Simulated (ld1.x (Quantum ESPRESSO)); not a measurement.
# An ultrasoft potential for Ga, from input to tests

Aim: build the potential from the settings below, then test how well it stands in for the atom: other configurations, scattering, ghost states and the plane-wave cutoff that it needs.

Program: ld1.x (Quantum ESPRESSO) 7.5. Reference atom: LDA (PW92), scalar-relativistic, spherical and spin-unpolarised. All values are calculated.

### Step 1. The atom and the settings

Typed settings, in words:

```json
{
  "element": "gallium (Ga, Z = 31)",
  "type": "ultrasoft",
  "frozen core": "[Ar] 3d10",
  "valence charge": "3",
  "reference configuration": "4s2 4p1",
  "partial waves": "4s (bound): rcut 1.35, rcutus 1.80 bohr; 4s channel at 4.5 Ry: rcut 1.35, rcutus 1.80 bohr; 4p (bound): rcut 1.70, rcutus 2.25 bohr; 4p channel at 4.8 Ry: rcut 1.70, rcutus 2.25 bohr; 4d channel at -0.1 Ry: rcut 1.80, rcutus 2.15 bohr; 4d channel at 0.95 Ry: rcut 1.80, rcutus 2.15 bohr",
  "local potential": "all-electron potential smoothed inside 1.50 bohr (lloc = -1)",
  "core correction": "Bessel-smoothed model core inside 1.70 bohr",
  "augmentation charge": "PSQ, inside the norm-conserving radii"
}
```

The outer shells as boxes (Hund's rule for the drawing; the calculation is spin-unpolarised):

```
[Ar] core
3d [↑↓][↑↓][↑↓][↑↓][↑↓]
4s [↑↓]
4p [↑ ][  ][  ]
```

An earlier all-electron run gives the scale for the radii.

All-electron outer shells of the reference configuration (LDA (PW92), scalar-relativistic, ld1.x):

```
shell  level (eV)  outermost node (bohr)  outermost maximum (bohr)
   3p      -98.66                   0.24                      0.56
   3d      -19.41                      –                      0.53
   4s       -9.17                   0.81                      1.87
   4p       -2.73                   0.87                      2.53
```

### Step 2. The generation run

Contents of Ga.in:

```
 &input
   title='Ga', zed=31., rel=1, dft='PW', iswitch=3,
   config='[Ar] 3d10 4s2 4p1 4d-2',
   nld=3, rlderiv=2.45, eminld=-3.0, emaxld=5.0, deld=0.02
 /
 &inputp
   pseudotype=3, tm=.true., lloc=-1, rcloc=1.50,
   nlcc=.true., new_core_ps=.true., rcore=1.70,
   which_augfun='PSQ', rmatch_augfun_nc=.true.,
   file_pseudopw='Ga.UPF', file_wfcaegen='ae.wfc', file_wfcncgen='nc.wfc', file_beta='beta', file_chi='chi', file_wfcusgen='us.wfc'
 /
6
4S  1  0   2.00   0.00  1.35  1.80  0.0
4S  1  0   0.00   4.50  1.35  1.80  0.0
4P  2  1   1.00   0.00  1.70  2.25  0.0
4P  2  1   0.00   4.80  1.70  2.25  0.0
4D  3  2  -2.00  -0.10  1.80  2.15  0.0
4D  3  2  -2.00   0.95  1.80  2.15  0.0
 &test
   configts(1)='4s2 4p1'
 /
```

The run is started by

```sh
$ ld1.x < Ga.in > Ga.out
```

Output in Ga.out (without the banner and most projector matrices):

```text
     Program LD1 v.7.5
     --------------------------- All-electron run ----------------------------

     Ga
     scalar relativistic calculation

     atomic number is 31.00
     dft =PW   lsd =0 sic =0 latt =0  beta=0.20 tr2=1.0E-14
     Exchange-correlation= PW
                           (   1   4   0   0   0   0   0)
     mesh =1205 r(mesh) = 101.09016 a.u. xmin = -7.00 dx = 0.01250
     1 Ry =  13.60569312 eV, c = 137.03599908

     n l     nl                  e(Ry)          e(Ha)          e(eV)
     1 0     1S 1( 2.00)      -750.4709      -375.2355    -10210.6771
     2 0     2S 1( 2.00)       -92.6127       -46.3063     -1260.0596
     2 1     2P 1( 6.00)       -80.7168       -40.3584     -1098.2081
     3 0     3S 1( 2.00)       -10.8363        -5.4181      -147.4352
     3 1     3P 1( 6.00)        -7.2513        -3.6257       -98.6593
     3 2     3D 1(10.00)        -1.4264        -0.7132       -19.4071
     4 0     4S 1( 2.00)        -0.6740        -0.3370        -9.1703
     4 1     4P 1( 1.00)        -0.2009        -0.1004        -2.7331

     final scf error:  1.6E-15 reached in  29 iterations

     Etot =   -3882.243583 Ry,   -1941.121791 Ha,  -52820.614817 eV

     Ekin =    3946.704062 Ry,    1973.352031 Ha,   53697.644309 eV
     Encl =   -9361.625946 Ry,   -4680.812973 Ha, -127371.409759 eV
     Eh   =    1677.888875 Ry,     838.944438 Ha,   22828.841128 eV
     Exc  =    -145.210573 Ry,     -72.605287 Ha,   -1975.690495 eV

     normalization and overlap integrals

     s(1S/1S) =  1.000000  <r> =   0.0487  <r2> =    0.0032  r(max) =   0.0319
     s(2S/2S) =  1.000000  <r> =   0.2182  <r2> =    0.0562  r(max) =   0.1833
     s(2P/2P) =  1.000000  <r> =   0.1909  <r2> =    0.0447  r(max) =   0.1464
     s(3S/3S) =  1.000000  <r> =   0.6531  <r2> =    0.4929  r(max) =   0.5647
     s(3P/3P) =  1.000000  <r> =   0.6800  <r2> =    0.5460  r(max) =   0.5647
     s(3D/3D) =  1.000000  <r> =   0.8111  <r2> =    0.8645  r(max) =   0.5305
     s(4S/4S) =  1.000000  <r> =   2.3302  <r2> =    6.3244  r(max) =   1.8748
     s(4P/4P) =  1.000000  <r> =   3.3751  <r2> =   13.7520  r(max) =   2.5307

     ------------------------ End of All-electron run ------------------------

     --------------------- Generating US pseudopotential ---------------------

      Generating local potential from pseudized AE potential:
      Matching radius rcloc =   1.5000

      Local pseudo, rcloc= 1.516 Estimated cut-off energy=    10.70 Ry

      Computing core charge for nlcc:

       r > 1.72 : true rho core
      Core charge pseudized with two Bessel functions
      Integrated core pseudo-charge :   5.62
      Wfc-us  4S rcutus= 1.806  Estimated cut-off energy=    13.44 Ry
      Wfc-us  4S rcutus= 1.806  Estimated cut-off energy=    24.72 Ry
      Wfc-us  4P rcutus= 2.261  Estimated cut-off energy=    14.42 Ry
      Wfc-us  4P rcutus= 2.261  Estimated cut-off energy=    30.14 Ry
      Wfc-us  4D rcutus= 2.151  Estimated cut-off energy=    21.50 Ry
      Wfc-us  4D rcutus= 2.151  Estimated cut-off energy=    22.66 Ry

     Q pseudized with Bessel functions
     Expected ecutrho=     140.2969 due to l1=  0   l2=  2

     ------------------- End of pseudopotential generation -------------------

     [... the all-electron block is printed once more ...]


     Computing logarithmic derivative in   2.45293
     Computing logarithmic derivative in   2.45293
     Computing the partial wave expansion
     R is outside the sphere for l=    0 j= 0.00
     R is outside the sphere for l=    0 j= 0.00
     R is outside the sphere for l=    1 j= 0.00
     R is outside the sphere for l=    1 j= 0.00
     R is outside the sphere for l=    2 j= 0.00
     R is outside the sphere for l=    2 j= 0.00

     ---------------------- Testing the pseudopotential ----------------------

     Ga
     scalar relativistic calculation

     atomic number is 31.00   valence charge is  3.00
     dft =PW   lsd =0 sic =0 latt =0  beta=0.20 tr2=1.0E-14
     mesh =1205 r(mesh) = 101.09016 xmin = -7.00 dx = 0.01250

     n l     nl             e AE (Ry)        e PS (Ry)    De AE-PS (Ry)
     1 0     4S   1( 2.00)       -0.67400       -0.67400        0.00000
     2 1     4P   1( 1.00)       -0.20088       -0.20088        0.00000

     eps = 4.0E-16  iter =  3

     Etot =   -3882.243583 Ry,   -1941.121791 Ha,  -52820.614817 eV
     Etotps =   -10.930705 Ry,      -5.465352 Ha,    -148.719812 eV

     Ekin =       1.442563 Ry,       0.721282 Ha,      19.627074 eV
     Encl =      -8.764931 Ry,      -4.382465 Ha,    -119.252956 eV
     Ehrt =       3.081244 Ry,       1.540622 Ha,      41.922461 eV
     Ecxc =      -8.353719 Ry,      -4.176860 Ha,    -113.658139 eV
     (Ecc =      -6.536497 Ry,      -3.268248 Ha,     -88.933570 eV)
     Epseu=       1.664138 Ry,       0.832069 Ha,      22.641747 eV

     ---------------------- End of pseudopotential test ----------------------
```

Run time: 1.4 s. Hardware: 1 thread of Neoverse-V2, shared host. (Generation and the later configuration tests together.)

Partial waves on a coarse radial grid (AE all-electron, PS pseudo):

```csv
r (bohr),4p AE,4p PS
0.113,0.1261,0.0043
0.225,0.0136,0.0170
0.338,-0.1372,0.0377
0.450,-0.2068,0.0652
0.563,-0.1988,0.0988
0.675,-0.1427,0.1366
0.788,-0.0627,0.1778
0.900,0.0239,0.2202
1.013,0.1097,0.2633
1.125,0.1887,0.3051
1.238,0.2601,0.3453
1.350,0.3221,0.3824
1.463,0.3758,0.4166
1.575,0.4206,0.4469
1.688,0.4582,0.4738
1.800,0.4885,0.4969
1.913,0.5129,0.5166
2.025,0.5315,0.5327
2.138,0.5454,0.5456
2.250,0.5549,0.5549
2.363,0.5607,0.5607
2.475,0.5633,0.5633
2.588,0.5630,0.5630
2.700,0.5603,0.5603
2.813,0.5555,0.5555
2.925,0.5490,0.5490
```

(Continued in part 2 of 2.)
